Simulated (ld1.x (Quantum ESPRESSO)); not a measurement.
**A PAW potential for La, from input to tests**

Do these settings give a usable potential? It is generated, then checked for transferability, scattering, ghosts and hardness.

The numbers are computed with ld1.x (Quantum ESPRESSO) 7.5 (PBEsol, scalar-relativistic, spin-unpolarised reference atom).

## 1. The atom and the settings

The settings as typed:

| Quantity | Value |
| --- | --- |
| element | lanthanum (La, Z = 57) |
| type | PAW |
| frozen core | [Kr] |
| valence charge | 21 |
| reference configuration | 4d10 4f0 5s2 5p6 5d1 6s0.5 6p0 (charge +1.5) |
| partial waves | 5s (bound): rcut 2.20, rcutus 2.35 bohr; 6s (bound): rcut 2.20, rcutus 2.35 bohr; 5p (bound): rcut 2.30, rcutus 2.70 bohr; 6p (bound, empty): rcut 2.30, rcutus 2.70 bohr; 4d (bound): rcut 1.00, rcutus 1.10 bohr; 5d (bound): rcut 1.00, rcutus 1.10 bohr; 4f (bound, empty): rcut 1.15, rcutus 1.35 bohr; 4f channel at -0.3 Ry: rcut 1.15, rcutus 1.35 bohr |
| local potential | all-electron potential smoothed inside 2.55 bohr (lloc = -1) |
| core correction | Bessel-smoothed model core inside 0.50 bohr |
| augmentation charge | PSQ, inside the norm-conserving radii |

The nodes and maxima of the atom's own shells, from an earlier all-electron run, set the scale for the radii.

All-electron outer shells of the reference configuration (PBEsol, scalar-relativistic, ld1.x):

```json
{"shell": "4s", "level (eV)": "-275.31", "outermost node (bohr)": "0.34", "outermost maximum (bohr)": "0.61"}
{"shell": "4p", "level (eV)": "-208.95", "outermost node (bohr)": "0.34", "outermost maximum (bohr)": "0.63"}
{"shell": "4d", "level (eV)": "-112.95", "outermost node (bohr)": "0.32", "outermost maximum (bohr)": "0.68"}
{"shell": "5s", "level (eV)": "-48.06", "outermost node (bohr)": "0.77", "outermost maximum (bohr)": "1.41"}
{"shell": "5p", "level (eV)": "-31.47", "outermost node (bohr)": "0.83", "outermost maximum (bohr)": "1.58"}
{"shell": "4f", "level (eV)": "-13.51", "outermost node (bohr)": "–", "outermost maximum (bohr)": "0.75"}
{"shell": "5d", "level (eV)": "-11.51", "outermost node (bohr)": "0.95", "outermost maximum (bohr)": "2.16"}
{"shell": "6s", "level (eV)": "-10.83", "outermost node (bohr)": "1.84", "outermost maximum (bohr)": "3.51"}
{"shell": "6p", "level (eV)": "-7.54", "outermost node (bohr)": "2.15", "outermost maximum (bohr)": "4.29"}
```

## 2. The generation run

Contents of La.in:

```
 &input
   title='La', zed=57., rel=1, dft='PBESOL', iswitch=3,
   config='[Xe] 4f0 5d1 6s0.5 6p0',
   nld=4, rlderiv=2.95, eminld=-10.0, emaxld=5.0, deld=0.04
 /
 &inputp
   pseudotype=3, lpaw=.true., tm=.true., lloc=-1, rcloc=2.55,
   nlcc=.true., new_core_ps=.true., rcore=0.50,
   which_augfun='PSQ', rmatch_augfun_nc=.true.,
   file_pseudopw='La.UPF', file_wfcaegen='ae.wfc', file_wfcncgen='nc.wfc', file_beta='beta', file_chi='chi', file_wfcusgen='us.wfc'
 /
8
5S  1  0   2.00   0.00  2.20  2.35  0.0
6S  2  0   0.50   0.00  2.20  2.35  0.0
5P  2  1   6.00   0.00  2.30  2.70  0.0
6P  3  1   0.00   0.00  2.30  2.70  0.0
4D  3  2  10.00   0.00  1.00  1.10  0.0
5D  4  2   1.00   0.00  1.00  1.10  0.0
4F  4  3   0.00   0.00  1.15  1.35  0.0
4F  4  3   0.00  -0.30  1.15  1.35  0.0
 &test
   configts(1)='4d10 4f0 5s2 5p6 5d1 6s0.5 6p0'
 /
```

Launch:

```console
$ ld1.x < La.in > La.out
```

Output in La.out (without the banner and most projector matrices):

```text
     Program LD1 v.7.5
     --------------------------- All-electron run ----------------------------

     La
     scalar relativistic calculation

     atomic number is 57.00
     dft =PBESOL   lsd =0 sic =0 latt =0  beta=0.20 tr2=1.0E-14
     Exchange-correlation= PBESOL
                           (   1   4  10   8   0   0   0)
     mesh =1253 r(mesh) = 100.17801 a.u. xmin = -7.00 dx = 0.01250
     1 Ry =  13.60569312 eV, c = 137.03599908

     n l     nl                  e(Ry)          e(Ha)          e(eV)
     1 0     1S 1( 2.00)     -2847.6215     -1423.8108    -38743.8647
     2 0     2S 1( 2.00)      -453.9045      -226.9523     -6175.6854
     2 1     2P 1( 6.00)      -406.9389      -203.4695     -5536.6863
     3 0     3S 1( 2.00)       -97.6013       -48.8006     -1327.9331
     3 1     3P 1( 6.00)       -82.6063       -41.3031     -1123.9159
     4 0     4S 1( 2.00)       -20.2349       -10.1175      -275.3102
     4 1     4P 1( 6.00)       -15.3576        -7.6788      -208.9507
     3 2     3D 1(10.00)       -61.0507       -30.5253      -830.6367
     5 0     5S 1( 2.00)        -3.5325        -1.7663       -48.0624
     5 1     5P 1( 6.00)        -2.3130        -1.1565       -31.4703
     4 2     4D 1(10.00)        -8.3016        -4.1508      -112.9491
     4 3     4F 1( 0.00)        -0.9930        -0.4965       -13.5103
     5 2     5D 1( 1.00)        -0.8463        -0.4231       -11.5145
     6 0     6S 1( 0.50)        -0.7963        -0.3981       -10.8339
     6 1     6P 1( 0.00)        -0.5545        -0.2772        -7.5442

     final scf error:  3.4E-15 reached in  21 iterations

     Etot =  -16979.218717 Ry,   -8489.609359 Ha, -231014.039335 eV

     Ekin =   17959.567326 Ry,    8979.783663 Ha,  244352.361662 eV
     Encl =  -41060.908379 Ry,  -20530.454189 Ha, -558662.118755 eV
     Eh   =    6521.264222 Ry,    3260.632111 Ha,   88726.319785 eV
     Exc  =    -399.141887 Ry,    -199.570943 Ha,   -5430.602027 eV

     normalization and overlap integrals

     s(1S/1S) =  1.000000  <r> =   0.0251  <r2> =    0.0009  r(max) =   0.0161
     s(2S/2S) =  1.000000  <r> =   0.1075  <r2> =    0.0136  r(max) =   0.0914
     s(2P/2P) =  1.000000  <r> =   0.0943  <r2> =    0.0108  r(max) =   0.0729
     s(3S/3S) =  1.000000  <r> =   0.2853  <r2> =    0.0930  r(max) =   0.2610
     s(3P/3P) =  1.000000  <r> =   0.2833  <r2> =    0.0930  r(max) =   0.2546
     s(4S/4S) =  1.000000  <r> =   0.6543  <r2> =    0.4830  r(max) =   0.6108
     s(4P/4P) =  1.000000  <r> =   0.6933  <r2> =    0.5464  r(max) =   0.6341
     s(3D/3D) =  1.000000  <r> =   0.2600  <r2> =    0.0798  r(max) =   0.2111
     s(5S/5S) =  1.000000  <r> =   1.5542  <r2> =    2.7116  r(max) =   1.4112
     s(5P/5P) =  1.000000  <r> =   1.7941  <r2> =    3.6386  r(max) =   1.5792
     s(4D/4D) =  1.000000  <r> =   0.7677  <r2> =    0.6836  r(max) =   0.6750
     s(4F/4F) =  1.000000  <r> =   1.1600  <r2> =    1.7731  r(max) =   0.7460
     s(5D/5D) =  1.000000  <r> =   2.6635  <r2> =    8.2431  r(max) =   2.1586
     s(6S/6S) =  1.000000  <r> =   3.8838  <r2> =   16.8631  r(max) =   3.5147
     s(6P/6P) =  1.000000  <r> =   4.7597  <r2> =   25.3417  r(max) =   4.2928

     ------------------------ End of All-electron run ------------------------

     --------------------- Generating PAW atomic setup --------------------

      Generating local potential from pseudized AE potential:
      Matching radius rcloc =   2.5500

      Local pseudo, rcloc= 2.539 Estimated cut-off energy=     3.69 Ry

      Computing core charge for nlcc:

       r > 0.50 : true rho core
      Core charge pseudized with two Bessel functions
      Integrated core pseudo-charge :  16.49
      Wfc-us  5S rcutus= 2.356  Estimated cut-off energy=     9.84 Ry
      Wfc-us  6S rcutus= 2.356  Estimated cut-off energy=    19.64 Ry
      Wfc-us  5P rcutus= 2.670  Estimated cut-off energy=    11.92 Ry
      Wfc-us  6P rcutus= 2.670  Estimated cut-off energy=    21.88 Ry
      Wfc-us  4D rcutus= 1.113  Estimated cut-off energy=    96.96 Ry
      Wfc-us  5D rcutus= 1.113  Estimated cut-off energy=   165.34 Ry
      Wfc-us  4F rcutus= 1.359  Estimated cut-off energy=    84.82 Ry
      Wfc-us  4F rcutus= 1.359  Estimated cut-off energy=    89.65 Ry

     Required augmentation: PSQ   radius:    2.700000

     Q pseudized with Bessel functions
     Expected ecutrho=     475.8048 due to l1=  2   l2=  3

     Estimated PAW energy = -727.671762 Ryd

     The PAW screened D coefficients
     5.14125     2.48702     0.00000     0.00000     0.00000     0.00000
     0.00000     0.00000
     2.48702     1.15672     0.00000     0.00000     0.00000     0.00000
     0.00000     0.00000
     0.00000     0.00000     0.44244     0.68868     0.00000     0.00000
     0.00000     0.00000
     0.00000     0.00000     0.68868     0.35124     0.00000     0.00000
     0.00000     0.00000
     0.00000     0.00000     0.00000     0.00000   -15.45213    -4.22345
     0.00000     0.00000
     0.00000     0.00000     0.00000     0.00000    -4.22345    -2.64292
     0.00000     0.00000
     0.00000     0.00000     0.00000     0.00000     0.00000     0.00000
    -4.87149    -2.78126
     0.00000     0.00000     0.00000     0.00000     0.00000     0.00000
    -2.78126    -1.59900

     The PAW descreened D coefficients (US)
    -0.34547    -0.41358     0.00000     0.00000     0.00000     0.00000
     0.00000     0.00000
    -0.41358    -0.06593     0.00000     0.00000     0.00000     0.00000
     0.00000     0.00000
     0.00000     0.00000    -0.09707    -0.51245     0.00000     0.00000
     0.00000     0.00000
     0.00000     0.00000    -0.51245    -1.19434     0.00000     0.00000
     0.00000     0.00000
     0.00000     0.00000     0.00000     0.00000   -13.33799    -4.34808
     0.00000     0.00000
     0.00000     0.00000     0.00000     0.00000    -4.34808    -3.03552
     0.00000     0.00000
     0.00000     0.00000     0.00000     0.00000     0.00000     0.00000
    -2.31394    -1.05923
     0.00000     0.00000     0.00000     0.00000     0.00000     0.00000
    -1.05923    -0.46521

     ------------------- End of pseudopotential generation -------------------

     [... the all-electron block is printed once more ...]


     Computing logarithmic derivative in   2.93210
     Computing logarithmic derivative in   2.93210
     Computing the partial wave expansion
     R is outside the sphere for l=    0 j= 0.00
     R is outside the sphere for l=    0 j= 0.00
     R is outside the sphere for l=    1 j= 0.00
     R is outside the sphere for l=    1 j= 0.00
     R is outside the sphere for l=    2 j= 0.00
     R is outside the sphere for l=    2 j= 0.00
     R is outside the sphere for l=    3 j= 0.00
     R is outside the sphere for l=    3 j= 0.00

     ---------------------- Testing the pseudopotential ----------------------

     La
     scalar relativistic calculation

     atomic number is 57.00   valence charge is 21.00
     dft = SLA  PW   PSX  PSC   lsd =0 sic =0 latt =0  beta=0.20 tr2=1.0E-14
     mesh =1253 r(mesh) = 100.17801 xmin = -7.00 dx = 0.01250

     n l     nl             e AE (Ry)        e PS (Ry)    De AE-PS (Ry)
     3 2     4D   1(10.00)       -8.30161       -8.30148       -0.00012
     4 3     4F   1( 0.00)       -0.99299       -0.99291       -0.00008
     1 0     5S   1( 2.00)       -3.53252       -3.53248       -0.00004
     2 1     5P   1( 6.00)       -2.31302       -2.31299       -0.00003
     4 2     5D   1( 1.00)       -0.84630       -0.84628       -0.00002
     2 0     6S   1( 0.50)       -0.79628       -0.79626       -0.00001
     3 1     6P   1( 0.00)       -0.55449       -0.55448       -0.00001

     eps = 5.1E-16  iter =  6

     Etot =  -16979.218717 Ry,   -8489.609359 Ha, -231014.039335 eV
     Etotps =  -727.671758 Ry,    -363.835879 Ha,   -9900.478629 eV

     Ekin =     585.543391 Ry,     292.771695 Ha,    7966.723684 eV
     Encl =   -1189.290925 Ry,    -594.645463 Ha,  -16181.127361 eV
     Ehrt =     275.217940 Ry,     137.608970 Ha,    3744.530839 eV
     Ecxc =    -399.142164 Ry,    -199.571082 Ha,   -5430.605791 eV
     (Ecc =     -56.782302 Ry,     -28.391151 Ha,    -772.562573 eV)

     ---------------------- End of pseudopotential test ----------------------
```

Wall time 2.7 s (1 thread, shared host). This counts the later configuration tests of the new file too.

Partial waves on a coarse radial grid (AE all-electron, PS pseudo):

```tsv
r (bohr)	6p AE	6p PS	4f AE	4f PS
0.135	0.0487	0.0173	0.0822	0.0018
0.270	0.0673	0.0667	0.3723	0.0255
0.405	-0.0984	0.1411	0.6600	0.1087
0.540	-0.1623	0.2298	0.8405	0.2692
0.675	-0.1074	0.3204	0.9149	0.4788
0.810	0.0016	0.4007	0.9170	0.6719
0.945	0.1123	0.4602	0.8782	0.7863
1.080	0.1982	0.4918	0.8194	0.8030
1.215	0.2506	0.4926	0.7533	0.7536
1.350	0.2701	0.4636	0.6861	0.6861
1.485	0.2615	0.4095	0.6210	0.6210
1.620	0.2307	0.3371	0.5597	0.5597
1.755	0.1838	0.2540	0.5028	0.5028
1.890	0.1263	0.1676	0.4507	0.4507
2.025	0.0626	0.0832	0.4034	0.4034
2.160	-0.0037	0.0043	0.3606	0.3606
2.295	-0.0700	-0.0680	0.3222	0.3222
2.430	-0.1342	-0.1340	0.2878	0.2878
2.565	-0.1949	-0.1949	0.2570	0.2570
2.700	-0.2512	-0.2512	0.2294	0.2294
2.835	-0.3025	-0.3025	0.2049	0.2049
2.970	-0.3484	-0.3484	0.1830	0.1830
3.105	-0.3890	-0.3890	0.1635	0.1635
3.240	-0.4240	-0.4240	0.1461	0.1461
3.375	-0.4538	-0.4538	0.1305	0.1305
3.510	-0.4786	-0.4786	0.1167	0.1167
```

## 3. Transferability test

Contents of La.test.in:

```
 &input
   title='La', zed=57., rel=1, dft='PBESOL', iswitch=2,
   config='[Xe] 4f0 5d1 6s0.5 6p0'
 /
 &test
   file_pseudo='La.UPF', nconf=8,
   configts(1)='4d10 4f0 5s2 5p6 5d1 6s0.5 6p0',
   configts(2)='4d10 4f0 5s2 5p6 5d1 6s2 6p0',
   configts(3)='4d10 4f0 5s2 5p6 5d1 6s1 6p0',
   configts(4)='4d10 4f0 5s2 5p6 5d1 6s0 6p0',
   configts(5)='4d10 4f1 5s2 5p6 5d1 6s0 6p0',
   configts(6)='4d10 4f0 5s2 5p6 5d1 6s0 6p2',
   configts(7)='4d10 4f0 5s1 5p6 5d1 6s2 6p0',
   configts(8)='4d9 4f0 5s2 5p6 5d1 6s2 6p0'
 /
```

Launch:

```console
$ ld1.x < La.test.in > La.test.out
```

La.test.out, the pseudopotential blocks:

```text
     ---------------------- Testing the pseudopotential ----------------------

     La
     scalar relativistic calculation

     atomic number is 57.00   valence charge is 21.00
     dft =SLA  PW   PSX  PSC   lsd =0 sic =0 latt =0  beta=0.20 tr2=1.0E-14
     mesh =1253 r(mesh) = 100.17801 xmin = -7.00 dx = 0.01250

     n l     nl             e AE (Ry)        e PS (Ry)    De AE-PS (Ry)
     3 2     4D   1(10.00)       -8.30161       -8.30148       -0.00012
     4 3     4F   1( 0.00)       -0.99299       -0.99291       -0.00008
     1 0     5S   1( 2.00)       -3.53252       -3.53248       -0.00004
     2 1     5P   1( 6.00)       -2.31302       -2.31299       -0.00003
     4 2     5D   1( 1.00)       -0.84630       -0.84628       -0.00002
     2 0     6S   1( 0.50)       -0.79628       -0.79626       -0.00001
     3 1     6P   1( 0.00)       -0.55449       -0.55448       -0.00001

     eps = 5.4E-16  iter =  6

     Etot =  -16979.218717 Ry,   -8489.609359 Ha, -231014.039335 eV
     Etotps =  -727.671758 Ry,    -363.835879 Ha,   -9900.478628 eV

     Ekin =     585.543391 Ry,     292.771695 Ha,    7966.723684 eV
     Encl =   -1189.290925 Ry,    -594.645463 Ha,  -16181.127360 eV
     Ehrt =     275.217940 Ry,     137.608970 Ha,    3744.530839 eV
     Ecxc =    -399.142164 Ry,    -199.571082 Ha,   -5430.605791 eV
     (Ecc =     -56.782302 Ry,     -28.391151 Ha,    -772.562573 eV)

     ---------------------- End of pseudopotential test ----------------------
```

7 tests gave no usable energy difference (4d10 4f0 5s2 5p6 5d1 6s2 6p0; 4d10 4f0 5s2 5p6 5d1 6s1 6p0; 4d10 4f0 5s2 5p6 5d1 6s0 6p0; 4d10 4f1 5s2 5p6 5d1 6s0 6p0; others); the test run stopped with "negative rho".

## 4. Scattering by logarithmic derivatives

Taken from the files of the generation run. The phase is arctan(r·u′/u) with u = r·R, unwrapped, with energies in Ry. A pole is an energy at which the radial function vanishes at the test radius. The pseudo phase is shifted by a multiple of π to meet the all-electron one at the reference energy. Levels narrower than the energy grid can be missing from the poles. Left out: s, p, where the overlap operator is not positive , so their phases aren't trusted. The last column is the largest difference on the grid between −1 and +1 Ry.

```tsv
channel	radius (bohr)	reference (Ry)	poles AE	poles PS	window around the reference with phases within 0.05 rad (Ry)	largest difference near zero (rad)
d	2.93	-0.85	-8.30, 0.09	-8.30, 0.09	below 2.2	0.003
f	2.93	-0.99	-0.92, 2.80	-0.92, 2.85	below 4.5	0.004
```

Phases (rad) along the scan:

```tsv
E (Ry)	f AE	f PS	d AE	d PS
-10.00	1.462	1.462	1.457	1.457
-9.52	1.459	1.459	1.454	1.454
-9.04	1.456	1.456	1.450	1.450
-8.56	1.453	1.453	1.446	1.446
-8.08	1.449	1.449	-1.699	-1.699
-7.60	1.445	1.445	-1.704	-1.704
-7.12	1.441	1.441	-1.709	-1.709
-6.64	1.436	1.436	-1.715	-1.715
-6.16	1.431	1.431	-1.722	-1.722
-5.68	1.425	1.425	-1.730	-1.730
-5.20	1.418	1.418	-1.739	-1.739
-4.72	1.410	1.410	-1.750	-1.750
-4.24	1.401	1.401	-1.763	-1.763
-3.76	1.389	1.389	-1.781	-1.781
-3.28	1.375	1.375	-1.804	-1.804
-2.80	1.357	1.357	-1.838	-1.838
-2.32	1.333	1.333	-1.892	-1.892
-1.84	1.293	1.293	-2.000	-2.000
-1.36	1.195	1.195	-2.329	-2.329
-0.88	-1.654	-1.654	-3.828	-3.828
-0.40	-1.903	-1.903	-4.535	-4.535
0.08	-2.090	-2.090	-4.711	-4.710
0.56	-2.585	-2.584	-4.805	-4.803
1.04	-3.818	-3.813	-4.885	-4.880
1.52	-4.385	-4.381	-4.984	-4.973
2.00	-4.573	-4.569	-5.162	-5.132
2.48	-4.668	-4.663	-5.669	-5.539
2.96	-4.733	-4.726	-6.902	-6.676
3.44	-4.789	-4.778	-7.450	-7.370
3.92	-4.850	-4.832	-7.630	-7.590
4.40	-4.937	-4.899	-7.717	-7.690
4.88	-5.112	-5.007	-7.771	-7.749
```

## 5. Cutoff and ghost test in a Bessel basis

This step uses the generator's waves and projectors in a separate script. Basis: spherical Bessel functions vanishing at 20 bohr, q² up to the cutoff; potential fixed at the reference.

No cutoffs are read. The overlap operator is not positive in s, p (lowest eigenvalue -24.167), so the test is not defined there. The ghost test is not conclusive.

## 6. Results

| quantity | value |
| --- | --- |
| cutoffs | not determined |
| bound ghosts | not determined |
| configuration tests | no usable energy difference |
| largest phase difference near zero energy, channels read | 0.004 rad |
| lowest eigenvalue of the overlap (Bessel basis) | -24.167 (s) |
| density cutoff estimated by the generator | 476 Ry |

What this shows: The overlap operator is not positive definite in s, p, so a plane-wave run would break down once the basis is large enough. The test run broke off, so later configurations gave nothing; no test gave an energy difference. No cutoffs are read. Ghosts could not be judged. Near zero energy the phases of the channels with partial waves that could be evaluated agree within 0.004 rad. These are tests on the free atom; a crystal test is still owed.
